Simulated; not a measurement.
Born–Oppenheimer molecular dynamics of a periodic cell of 15 atoms, Na₃H₈N₄ (host NaH2N, host structure Fddd, one Na atom removed), cell charge -1. It starts from an unrelaxed structure (largest force component 0.70 eV/Å).

Theory: DFT PBE, scalar-relativistic, plane waves, PAW. Settings: cutoff 420 eV, k mesh 2x2x2, fermi-dirac smearing 0.05 eV, no spin polarisation.

```
ensemble        : NVT, Nosé–Hoover chain
time step       : 0.5 fs
steps asked     : 230
set temperature : 500 K
thermostat      : time constant 50 fs, chain length 5
seed            : 829049
```

First frame:

```xyz
15
Lattice="0.0000 4.5452 5.1222 3.9445 0.0000 5.1222 3.9445 4.5452 0.0000" Properties=species:S:1:pos:R:3
Na 1.972 2.273 4.065
Na 3.945 4.545 8.741
Na 3.945 4.545 1.504
H 4.534 6.506 6.948
H 3.355 2.585 6.948
H 5.327 4.857 5.858
H 2.562 4.233 5.858
H 3.355 6.506 3.297
H 4.534 2.585 3.297
H 2.562 4.857 4.387
H 5.327 4.233 4.387
N 3.876 2.273 2.561
N 0.069 2.273 2.561
N 5.986 4.545 5.122
N 1.903 4.545 5.122
```

Task: What does the run give?

Result: The run went to its last step.

| Property | Result |
| --- | --- |
| steps done | 230 |
| time covered | 115 fs |
| mean temperature over the second half | 521 K |
| spread of the potential energy over the second half | 21.3 meV per atom |
| mean potential energy of the second half above the start | 27.5 meV per atom |

The conserved energy stayed within 0.26 meV per atom of its start (net change 0.14 meV per atom), so the integration is sound. A run of 0.12 ps of so small a system gives no equilibrium averages. Limits of this set-up: coarse k mesh, charged cell in a uniform background, uncorrected.

Task: What happens to the structure?

Result: Mean squared displacements from the first frame to the last, about the centre of mass: Na 0.18 Å², H 1.40 Å², N 0.10 Å². Another seed would give other details.

Task: How do temperature and energy run in time?

Result: 
| time (fs) | T (K) | potential energy less start (eV) | conserved less start (meV/atom) |
| --- | --- | --- | --- |
| 0.0 | 500 | 0.000 | 0.00 |
| 9.5 | 542 | -0.072 | 0.01 |
| 19.0 | 567 | -0.113 | 0.04 |
| 28.5 | 383 | 0.225 | 0.10 |
| 38.0 | 259 | 0.462 | 0.18 |
| 47.5 | 347 | 0.341 | 0.21 |
| 57.0 | 504 | 0.126 | 0.18 |
| 66.5 | 472 | 0.265 | 0.15 |
| 76.0 | 561 | 0.211 | 0.14 |
| 85.5 | 645 | 0.191 | 0.11 |
| 95.0 | 656 | 0.291 | 0.08 |
| 104.5 | 419 | 0.811 | 0.11 |
| 114.0 | 451 | 0.828 | 0.09 |

Run time: 6.3 min on 1 thread of Arm Neoverse V2, on a shared host, peak memory 0.46 GiB.
